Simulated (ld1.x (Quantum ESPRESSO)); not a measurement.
# Gd: a PAW potential and its near relatives

Aim: generate and test one potential in full, then change a few of its settings and see what happens to hardness, ghosts and transferability.

The numbers are computed with ld1.x (Quantum ESPRESSO) 7.5 (PBEsol, scalar-relativistic, spin-unpolarised reference atom).

## (1) Starting point

Typed settings, in words:

| Item | Value |
| --- | --- |
| element | gadolinium (Gd, Z = 64) |
| type | PAW |
| frozen core | [Kr] 4d10 |
| valence charge | 18 |
| reference configuration | 4f7 5s2 5p6 5d1 6s1 6p1 |
| partial waves | 5s (bound): rcut 1.70, rcutus 2.15 bohr; 6s (bound): rcut 1.70, rcutus 2.15 bohr; 5p (bound): rcut 2.05, rcutus 2.20 bohr; 6p (bound): rcut 2.05, rcutus 2.20 bohr; 5d (bound): rcut 1.90, rcutus 2.50 bohr; 5d channel at 1.2 Ry: rcut 1.90, rcutus 2.50 bohr; 4f (bound): rcut 1.10, rcutus 1.20 bohr; 4f channel at -0.35 Ry: rcut 1.10, rcutus 1.20 bohr |
| local potential | all-electron potential smoothed inside 0.90 bohr (lloc = -1) |
| core correction | not asked for |
| augmentation charge | GAUSS, radius 1.15 bohr |

The outer shells as boxes (Hund's rule for the drawing; the calculation is spin-unpolarised):

```
[Kr] core
4d [↑↓][↑↓][↑↓][↑↓][↑↓]
4f [↑ ][↑ ][↑ ][↑ ][↑ ][↑ ][↑ ]
5s [↑↓]
5p [↑↓][↑↓][↑↓]
5d [↑ ][  ][  ][  ][  ]
6s [↑ ]
6p [↑ ][  ][  ]
```

The nodes and maxima of the atom's own shells, from an earlier all-electron run, set the scale for the radii.

All-electron outer shells of the reference configuration (PBEsol, scalar-relativistic, ld1.x):

| shell | level (eV) | outermost node (bohr) | outermost maximum (bohr) |
| --- | --- | --- | --- |
| 4p | -277.38 | 0.29 | 0.54 |
| 4d | -148.90 | 0.27 | 0.56 |
| 5s | -51.08 | 0.65 | 1.20 |
| 5p | -28.57 | 0.70 | 1.35 |
| 4f | -10.03 | – | 0.56 |
| 6s | -4.88 | 1.60 | 3.33 |
| 5d | -3.57 | 0.79 | 1.95 |
| 6p | -1.92 | 1.92 | 4.50 |

## (2) The first potential

Gd.in

```
 &input
   title='Gd', zed=64., rel=1, dft='PBESOL', iswitch=3,
   config='[Xe] 4f7 5d1 6s1 6p1',
   nld=4, rlderiv=2.70, eminld=-6.0, emaxld=5.0, deld=0.02
 /
 &inputp
   pseudotype=3, lpaw=.true., tm=.true., lloc=-1, rcloc=0.90,
   nlcc=.false.,
   which_augfun='GAUSS', rmatch_augfun=1.15,
   file_pseudopw='Gd.UPF', file_wfcaegen='ae.wfc', file_wfcncgen='nc.wfc', file_beta='beta', file_chi='chi', file_wfcusgen='us.wfc'
 /
8
5S  1  0   2.00   0.00  1.70  2.15  0.0
6S  2  0   1.00   0.00  1.70  2.15  0.0
5P  2  1   6.00   0.00  2.05  2.20  0.0
6P  3  1   1.00   0.00  2.05  2.20  0.0
5D  3  2   1.00   0.00  1.90  2.50  0.0
5D  3  2   0.00   1.20  1.90  2.50  0.0
4F  4  3   7.00   0.00  1.10  1.20  0.0
4F  4  3   0.00  -0.35  1.10  1.20  0.0
 &test
   configts(1)='4f7 5s2 5p6 5d1 6s1 6p1'
 /
```

Started as:

```sh
$ ld1.x < Gd.in > Gd.out
```

The output, Gd.out (without the banner and most projector matrices):

```text
     Program LD1 v.7.5
     --------------------------- All-electron run ----------------------------

     Gd
     scalar relativistic calculation

     atomic number is 64.00
     dft =PBESOL   lsd =0 sic =0 latt =0  beta=0.20 tr2=1.0E-14
     Exchange-correlation= PBESOL
                           (   1   4  10   8   0   0   0)
     mesh =1263 r(mesh) = 101.10069 a.u. xmin = -7.00 dx = 0.01250
     1 Ry =  13.60569312 eV, c = 137.03599908

     n l     nl                  e(Ry)          e(Ha)          e(eV)
     1 0     1S 1( 2.00)     -3681.2047     -1840.6024    -50085.3416
     2 0     2S 1( 2.00)      -607.9194      -303.9597     -8271.1653
     2 1     2P 1( 6.00)      -541.0404      -270.5202     -7361.2296
     3 0     3S 1( 2.00)      -134.8292       -67.4146     -1834.4441
     3 1     3P 1( 6.00)      -114.1145       -57.0572     -1552.6068
     4 0     4S 1( 2.00)       -27.2163       -13.6081      -370.2964
     4 1     4P 1( 6.00)       -20.3874       -10.1937      -277.3846
     3 2     3D 1(10.00)       -86.7625       -43.3813     -1180.4643
     5 0     5S 1( 2.00)        -3.7544        -1.8772       -51.0806
     5 1     5P 1( 6.00)        -2.1002        -1.0501       -28.5752
     4 2     4D 1(10.00)       -10.9438        -5.4719      -148.8980
     4 3     4F 1( 7.00)        -0.7375        -0.3687       -10.0340
     5 2     5D 1( 1.00)        -0.2626        -0.1313        -3.5730
     6 0     6S 1( 1.00)        -0.3587        -0.1793        -4.8797
     6 1     6P 1( 1.00)        -0.1408        -0.0704        -1.9161

     final scf error:  7.8E-15 reached in  30 iterations

     Etot =  -22534.342241 Ry,  -11267.171120 Ha, -306595.345254 eV

     Ekin =   24197.610246 Ry,   12098.805123 Ha,  329225.259322 eV
     Encl =  -54973.060223 Ry,  -27486.530112 Ha, -747946.587430 eV
     Eh   =    8730.332971 Ry,    4365.166485 Ha,  118782.231259 eV
     Exc  =    -489.225234 Ry,    -244.612617 Ha,   -6656.248406 eV

     normalization and overlap integrals

     s(1S/1S) =  1.000000  <r> =   0.0219  <r2> =    0.0007  r(max) =   0.0140
     s(2S/2S) =  1.000000  <r> =   0.0933  <r2> =    0.0103  r(max) =   0.0794
     s(2P/2P) =  1.000000  <r> =   0.0824  <r2> =    0.0083  r(max) =   0.0642
     s(3S/3S) =  1.000000  <r> =   0.2445  <r2> =    0.0683  r(max) =   0.2239
     s(3P/3P) =  1.000000  <r> =   0.2431  <r2> =    0.0685  r(max) =   0.2212
     s(4S/4S) =  1.000000  <r> =   0.5529  <r2> =    0.3451  r(max) =   0.5174
     s(4P/4P) =  1.000000  <r> =   0.5853  <r2> =    0.3896  r(max) =   0.5372
     s(3D/3D) =  1.000000  <r> =   0.2212  <r2> =    0.0575  r(max) =   0.1811
     s(5S/5S) =  1.000000  <r> =   1.3317  <r2> =    1.9947  r(max) =   1.1956
     s(5P/5P) =  1.000000  <r> =   1.5581  <r2> =    2.7580  r(max) =   1.3547
     s(4D/4D) =  1.000000  <r> =   0.6361  <r2> =    0.4694  r(max) =   0.5577
     s(4F/4F) =  1.000000  <r> =   0.8648  <r2> =    0.9844  r(max) =   0.5647
     s(5D/5D) =  1.000000  <r> =   2.7198  <r2> =    9.0649  r(max) =   1.9467
     s(6S/6S) =  1.000000  <r> =   3.9063  <r2> =   17.3085  r(max) =   3.3321
     s(6P/6P) =  1.000000  <r> =   5.3527  <r2> =   32.7930  r(max) =   4.4979

     ------------------------ End of All-electron run ------------------------

     --------------------- Generating PAW atomic setup --------------------

      Generating local potential from pseudized AE potential:
      Matching radius rcloc =   0.9000

      Local pseudo, rcloc= 0.897 Estimated cut-off energy=    30.70 Ry

      Computing core charge for PAW:

       r > 0.83 : true rho core
       r < 0.83 : rho core = a sin(br)/r    a=  39.25  b=   3.19

      Integrated core pseudo-charge :  13.60
      Wfc-us  5S rcutus= 2.151  Estimated cut-off energy=    11.96 Ry
      Wfc-us  6S rcutus= 2.151  Estimated cut-off energy=    24.10 Ry
      Wfc-us  5P rcutus= 2.206  Estimated cut-off energy=    17.22 Ry
      Wfc-us  6P rcutus= 2.206  Estimated cut-off energy=    30.40 Ry
      Wfc-us  5D rcutus= 2.500  Estimated cut-off energy=    18.18 Ry
      Wfc-us  5D rcutus= 2.500  Estimated cut-off energy=    27.52 Ry
      Wfc-us  4F rcutus= 1.211  Estimated cut-off energy=   108.05 Ry
      Wfc-us  4F rcutus= 1.211  Estimated cut-off energy=   111.46 Ry

     Required augmentation: GAUSS   radius:    1.150000
     Message from routine us2paw:
     GAUSS augmentation functions are ususally harder than BESSEL; use BESSEL instead unless you have discontinuity in local potential

     Estimated PAW energy = -675.068674 Ryd

     The PAW screened D coefficients
    21.76606    11.64671     0.00000     0.00000     0.00000     0.00000
     0.00000     0.00000
    11.64671     6.13505     0.00000     0.00000     0.00000     0.00000
     0.00000     0.00000
     0.00000     0.00000     3.95505     1.73949     0.00000     0.00000
     0.00000     0.00000
     0.00000     0.00000     1.73949     0.69058     0.00000     0.00000
     0.00000     0.00000
     0.00000     0.00000     0.00000     0.00000     0.34501     0.44009
     0.00000     0.00000
     0.00000     0.00000     0.00000     0.00000     0.44009     0.51953
     0.00000     0.00000
     0.00000     0.00000     0.00000     0.00000     0.00000     0.00000
    -2.06735    -1.11504
     0.00000     0.00000     0.00000     0.00000     0.00000     0.00000
    -1.11504    -0.59831

     The PAW descreened D coefficients (US)
    -5.60322    -4.29982     0.00000     0.00000     0.00000     0.00000
     0.00000     0.00000
    -4.29982    -2.39420     0.00000     0.00000     0.00000     0.00000
     0.00000     0.00000
     0.00000     0.00000    -0.37321    -2.13233     0.00000     0.00000
     0.00000     0.00000
     0.00000     0.00000    -2.13233    -1.20741     0.00000     0.00000
     0.00000     0.00000
     0.00000     0.00000     0.00000     0.00000     1.14397     0.68375
     0.00000     0.00000
     0.00000     0.00000     0.00000     0.00000     0.68375     0.16747
     0.00000     0.00000
     0.00000     0.00000     0.00000     0.00000     0.00000     0.00000
    17.74734    10.24792
     0.00000     0.00000     0.00000     0.00000     0.00000     0.00000
    10.24792     5.91704

     ------------------- End of pseudopotential generation -------------------

     [... the all-electron block is printed once more ...]


     Computing logarithmic derivative in   2.71119
     Computing logarithmic derivative in   2.71119
     Computing the partial wave expansion
     R is outside the sphere for l=    0 j= 0.00
     R is outside the sphere for l=    0 j= 0.00
     R is outside the sphere for l=    1 j= 0.00
     R is outside the sphere for l=    1 j= 0.00
     R is outside the sphere for l=    2 j= 0.00
     R is outside the sphere for l=    2 j= 0.00
     R is outside the sphere for l=    3 j= 0.00
     R is outside the sphere for l=    3 j= 0.00

     ---------------------- Testing the pseudopotential ----------------------

     Gd
     scalar relativistic calculation

     atomic number is 64.00   valence charge is 18.00
     dft = SLA  PW   PSX  PSC   lsd =0 sic =0 latt =0  beta=0.20 tr2=1.0E-14
     mesh =1263 r(mesh) = 101.10069 xmin = -7.00 dx = 0.01250

     n l     nl             e AE (Ry)        e PS (Ry)    De AE-PS (Ry)
     4 3     4F   1( 7.00)       -0.73748       -0.73744       -0.00004
     1 0     5S   1( 2.00)       -3.75436       -3.75435       -0.00001
     2 1     5P   1( 6.00)       -2.10024       -2.10023       -0.00001
     3 2     5D   1( 1.00)       -0.26261       -0.26261       -0.00000
     2 0     6S   1( 1.00)       -0.35865       -0.35865       -0.00000
     3 1     6P   1( 1.00)       -0.14083       -0.14083       -0.00000

     eps = 4.3E-15  iter = 40

     Etot =  -22534.342241 Ry,  -11267.171120 Ha, -306595.345254 eV
     Etotps =  -675.068685 Ry,    -337.534342 Ha,   -9184.777359 eV

     Ekin =     423.122160 Ry,     211.561080 Ha,    5756.870258 eV
     Encl =    -810.852955 Ry,    -405.426477 Ha,  -11032.216473 eV
     Ehrt =     201.887460 Ry,     100.943730 Ha,    2746.818829 eV
     Ecxc =    -489.225349 Ry,    -244.612675 Ha,   -6656.249973 eV

     ---------------------- End of pseudopotential test ----------------------
```

It took 3.6 s on 1 thread, shared host. This counts the later configuration tests of the new file too.

Partial waves on a coarse radial grid (AE all-electron, PS pseudo):

```csv
r (bohr),6s AE,6s PS,6p AE,6p PS
0.125,-0.0490,-0.1554,-0.0465,-0.0115
0.250,-0.0437,-0.2977,-0.0303,-0.0442
0.375,0.1440,-0.4152,0.0927,-0.0927
0.500,0.1433,-0.4993,0.1106,-0.1492
0.625,0.0151,-0.5450,0.0446,-0.2049
0.750,-0.1272,-0.5516,-0.0453,-0.2516
0.875,-0.2265,-0.5219,-0.1228,-0.2828
1.000,-0.2691,-0.4621,-0.1743,-0.2947
1.125,-0.2619,-0.3800,-0.1985,-0.2869
1.250,-0.2177,-0.2841,-0.1990,-0.2614
1.375,-0.1494,-0.1823,-0.1810,-0.2222
1.500,-0.0680,-0.0810,-0.1497,-0.1741
1.625,0.0183,0.0153,-0.1094,-0.1218
1.750,0.1038,0.1044,-0.0638,-0.0688
1.875,0.1846,0.1855,-0.0156,-0.0169
2.000,0.2583,0.2586,0.0331,0.0330
2.125,0.3239,0.3239,0.0810,0.0810
2.250,0.3807,0.3807,0.1270,0.1270
2.375,0.4290,0.4290,0.1705,0.1705
2.500,0.4691,0.4691,0.2111,0.2111
2.625,0.5015,0.5015,0.2486,0.2486
2.750,0.5270,0.5270,0.2829,0.2829
2.875,0.5463,0.5463,0.3142,0.3142
3.000,0.5600,0.5600,0.3424,0.3424
3.125,0.5689,0.5689,0.3676,0.3676
3.250,0.5734,0.5734,0.3899,0.3899
```

## (3) Configuration tests

Gd.test.in

```
 &input
   title='Gd', zed=64., rel=1, dft='PBESOL', iswitch=2,
   config='[Xe] 4f7 5d1 6s1 6p1'
 /
 &test
   file_pseudo='Gd.UPF', nconf=8,
   configts(1)='4f7 5s2 5p6 5d1 6s1 6p1',
   configts(2)='4f7 5s2 5p6 5d1 6s2 6p0',
   configts(3)='4f7 5s2 5p6 5d1 6s1 6p0',
   configts(4)='4f7 5s2 5p6 5d1 6s0 6p0',
   configts(5)='4f7 5s2 5p6 5d1 6s0 6p2',
   configts(6)='4f7 5s2 5p6 5d2 6s1 6p0',
   configts(7)='4f7 5s2 5p6 5d0 6s0 6p0',
   configts(8)='4f7 5s2 5p6 5d0 6s2 6p0'
 /
```

Started as:

```sh
$ ld1.x < Gd.test.in > Gd.test.out
```

Gd.test.out, the pseudopotential blocks, each with the warnings that came before it:

```text
     ---------------------- Testing the pseudopotential ----------------------

     Gd
     scalar relativistic calculation

     atomic number is 64.00   valence charge is 18.00
     dft =SLA  PW   PSX  PSC   lsd =0 sic =0 latt =0  beta=0.20 tr2=1.0E-14
     mesh =1263 r(mesh) = 101.10069 xmin = -7.00 dx = 0.01250

     n l     nl             e AE (Ry)        e PS (Ry)    De AE-PS (Ry)
     4 3     4F   1( 7.00)       -0.73748       -0.73744       -0.00004
     1 0     5S   1( 2.00)       -3.75436       -3.75435       -0.00001
     2 1     5P   1( 6.00)       -2.10024       -2.10023       -0.00001
     3 2     5D   1( 1.00)       -0.26261       -0.26261       -0.00000
     2 0     6S   1( 1.00)       -0.35865       -0.35865       -0.00000
     3 1     6P   1( 1.00)       -0.14083       -0.14083       -0.00000

     eps = 6.8E-15  iter = 24

     Etot =  -22534.342241 Ry,  -11267.171120 Ha, -306595.345254 eV
     Etotps =  -675.068685 Ry,    -337.534342 Ha,   -9184.777361 eV

     Ekin =     423.122160 Ry,     211.561080 Ha,    5756.870260 eV
     Encl =    -810.852955 Ry,    -405.426478 Ha,  -11032.216479 eV
     Ehrt =     201.887460 Ry,     100.943730 Ha,    2746.818831 eV
     Ecxc =    -489.225349 Ry,    -244.612675 Ha,   -6656.249973 eV

     ---------------------- End of pseudopotential test ----------------------

     ---------------------- Testing the pseudopotential ----------------------

     Gd
     [...]
     n l     nl             e AE (Ry)        e PS (Ry)    De AE-PS (Ry)
     4 3     4F   1( 7.00)       -0.64181       -0.64246        0.00065
     1 0     5S   1( 2.00)       -3.65769       -3.65762       -0.00008
     2 1     5P   1( 6.00)       -2.00468       -2.00460       -0.00007
     3 2     5D   1( 1.00)       -0.18776       -0.18771       -0.00004
     2 0     6S   1( 2.00)       -0.30490       -0.30488       -0.00002
     3 1     6P   1( 0.00)       -0.09660       -0.09661        0.00000

     eps = 6.2E-15  iter = 21

     Etot =  -22534.555288 Ry,  -11267.277644 Ha, -306598.243910 eV
     Etotps =  -675.281774 Ry,    -337.640887 Ha,   -9187.676584 eV
     dEtot_ae =      -0.213047 Ry
     dEtot_ps =      -0.213089 Ry,   Delta E=       0.000042 Ry

     [...]
     ---------------------- End of pseudopotential test ----------------------

     ---------------------- Testing the pseudopotential ----------------------

     Gd
     [...]
     n l     nl             e AE (Ry)        e PS (Ry)    De AE-PS (Ry)
     4 3     4F   1( 7.00)       -1.10870       -1.10826       -0.00044
     1 0     5S   1( 2.00)       -4.12513       -4.12495       -0.00018
     2 1     5P   1( 6.00)       -2.47143       -2.47131       -0.00012
     3 2     5D   1( 1.00)       -0.61987       -0.61985       -0.00002
     2 0     6S   1( 1.00)       -0.68328       -0.68325       -0.00003
     3 1     6P   1( 0.00)       -0.41955       -0.41952       -0.00003

     eps = 3.4E-15  iter = 20

     Etot =  -22534.064788 Ry,  -11267.032394 Ha, -306591.570324 eV
     Etotps =  -674.791156 Ry,    -337.395578 Ha,   -9181.001390 eV
     dEtot_ae =       0.277452 Ry
     dEtot_ps =       0.277529 Ry,   Delta E=      -0.000077 Ry

     [...]
     ---------------------- End of pseudopotential test ----------------------

     ---------------------- Testing the pseudopotential ----------------------

     Gd
     [...]
     n l     nl             e AE (Ry)        e PS (Ry)    De AE-PS (Ry)
     4 3     4F   1( 7.00)       -1.65336       -1.64840       -0.00496
     1 0     5S   1( 2.00)       -4.67046       -4.66901       -0.00145
     2 1     5P   1( 6.00)       -3.01324       -3.01221       -0.00103
     3 2     5D   1( 1.00)       -1.11266       -1.11236       -0.00030
     2 0     6S   1( 0.00)       -1.09309       -1.09282       -0.00027
     3 1     6P   1( 0.00)       -0.77495       -0.77455       -0.00040

     eps = 9.6E-15  iter = 48

     Etot =  -22533.179447 Ry,  -11266.589724 Ha, -306579.524642 eV
     Etotps =  -673.905693 Ry,    -336.952846 Ha,   -9168.954047 eV
     dEtot_ae =       1.162794 Ry
     dEtot_ps =       1.162992 Ry,   Delta E=      -0.000199 Ry

     [...]
     ---------------------- End of pseudopotential test ----------------------

     ---------------------- Testing the pseudopotential ----------------------

     Gd
     [...]
     n l     nl             e AE (Ry)        e PS (Ry)    De AE-PS (Ry)
     4 3     4F   1( 7.00)       -0.82646       -0.82589       -0.00058
     1 0     5S   1( 2.00)       -3.84437       -3.84450        0.00013
     2 1     5P   1( 6.00)       -2.18878       -2.18891        0.00013
     3 2     5D   1( 1.00)       -0.33025       -0.33034        0.00009
     2 0     6S   1( 0.00)       -0.40363       -0.40368        0.00004
     3 1     6P   1( 2.00)       -0.17669       -0.17670        0.00001

     eps = 9.3E-15  iter = 17

     Etot =  -22534.119897 Ry,  -11267.059949 Ha, -306592.320120 eV
     Etotps =  -674.846294 Ry,    -337.423147 Ha,   -9181.751577 eV
     dEtot_ae =       0.222343 Ry
     dEtot_ps =       0.222391 Ry,   Delta E=      -0.000048 Ry

     [...]
     ---------------------- End of pseudopotential test ----------------------

     ---------------------- Testing the pseudopotential ----------------------

     Gd
     [...]
     n l     nl             e AE (Ry)        e PS (Ry)    De AE-PS (Ry)
     4 3     4F   1( 7.00)       -0.53750       -0.53926        0.00176
     1 0     5S   1( 2.00)       -3.55129       -3.55118       -0.00011
     2 1     5P   1( 6.00)       -1.90587       -1.90576       -0.00011
     3 2     5D   1( 2.00)       -0.12937       -0.12933       -0.00005
     2 0     6S   1( 1.00)       -0.27152       -0.27150       -0.00001
     3 1     6P   1( 0.00)       -0.08159       -0.08160        0.00001

     eps = 8.7E-15  iter = 34

     Etot =  -22534.424849 Ry,  -11267.212425 Ha, -306596.469199 eV
     Etotps =  -675.151134 Ry,    -337.575567 Ha,   -9185.899139 eV
     dEtot_ae =      -0.082608 Ry
     dEtot_ps =      -0.082449 Ry,   Delta E=      -0.000159 Ry

     [...]
     ---------------------- End of pseudopotential test ----------------------

     ---------------------- Testing the pseudopotential ----------------------

     Gd
     [...]
     n l     nl             e AE (Ry)        e PS (Ry)    De AE-PS (Ry)
     4 3     4F   1( 7.00)       -2.48022       -2.47939       -0.00082
     1 0     5S   1( 2.00)       -5.49289       -5.49326        0.00037
     2 1     5P   1( 6.00)       -3.81314       -3.81345        0.00031
     3 2     5D   1( 0.00)       -1.81129       -1.81139        0.00010
     2 0     6S   1( 0.00)       -1.64208       -1.64170       -0.00037
     3 1     6P   1( 0.00)       -1.24755       -1.24619       -0.00136

     eps = 8.0E-15  iter = 16

     Etot =  -22531.724731 Ry,  -11265.862365 Ha, -306559.732218 eV
     Etotps =  -672.450542 Ry,    -336.225271 Ha,   -9149.155720 eV
     dEtot_ae =       2.617510 Ry
     dEtot_ps =       2.618142 Ry,   Delta E=      -0.000632 Ry

     [...]
     ---------------------- End of pseudopotential test ----------------------

     Warning: n=3, l=2 expected 0 nodes, found 1
     ---------------------- Testing the pseudopotential ----------------------

     Gd
     [...]
     n l     nl             e AE (Ry)        e PS (Ry)    De AE-PS (Ry)
     4 3     4F   1( 7.00)       -1.27933       -1.27870       -0.00064
     1 0     5S   1( 2.00)       -4.29567       -4.29612        0.00045
     2 1     5P   1( 6.00)       -2.62959       -2.62993        0.00034
     3 2     5D   1( 0.00)       -0.72957       -0.72957        0.00000
     2 0     6S   1( 2.00)       -0.75244       -0.75250        0.00007
     3 1     6P   1( 0.00)       -0.46841       -0.46839       -0.00002

     eps = 9.3E-15  iter = 14

     Etot =  -22534.108512 Ry,  -11267.054256 Ha, -306592.165212 eV
     Etotps =  -674.834977 Ry,    -337.417489 Ha,   -9181.597612 eV
     dEtot_ae =       0.233729 Ry
     dEtot_ps =       0.233707 Ry,   Delta E=       0.000022 Ry

     [...]
     ---------------------- End of pseudopotential test ----------------------
```

The tests as a table, with energies relative to 4f7 5s2 5p6 5d1 6s1 6p1. A star marks tests that logged a warning.

| valence configuration | charge | ΔE all-electron (eV) | error AE − PS (meV) |
| --- | --- | --- | --- |
| 4f7 5s2 5p6 5d1 6s2 6p0 | 0 | -2.899 | +0.6 |
| 4f7 5s2 5p6 5d1 6s1 6p0 | +1 | 3.775 | -1.0 |
| 4f7 5s2 5p6 5d1 6s0 6p0 | +2 | 15.821 | -2.7 |
| 4f7 5s2 5p6 5d1 6s0 6p2 | 0 | 3.025 | -0.7 |
| 4f7 5s2 5p6 5d2 6s1 6p0 | 0 | -1.124 | -2.2 |
| 4f7 5s2 5p6 5d0 6s0 6p0 | +3 | 35.613 | -8.6 |
| 4f7 5s2 5p6 5d0 6s2 6p0 * | +1 | 3.180 | +0.3 |

(Continued in part 2 of 2.)
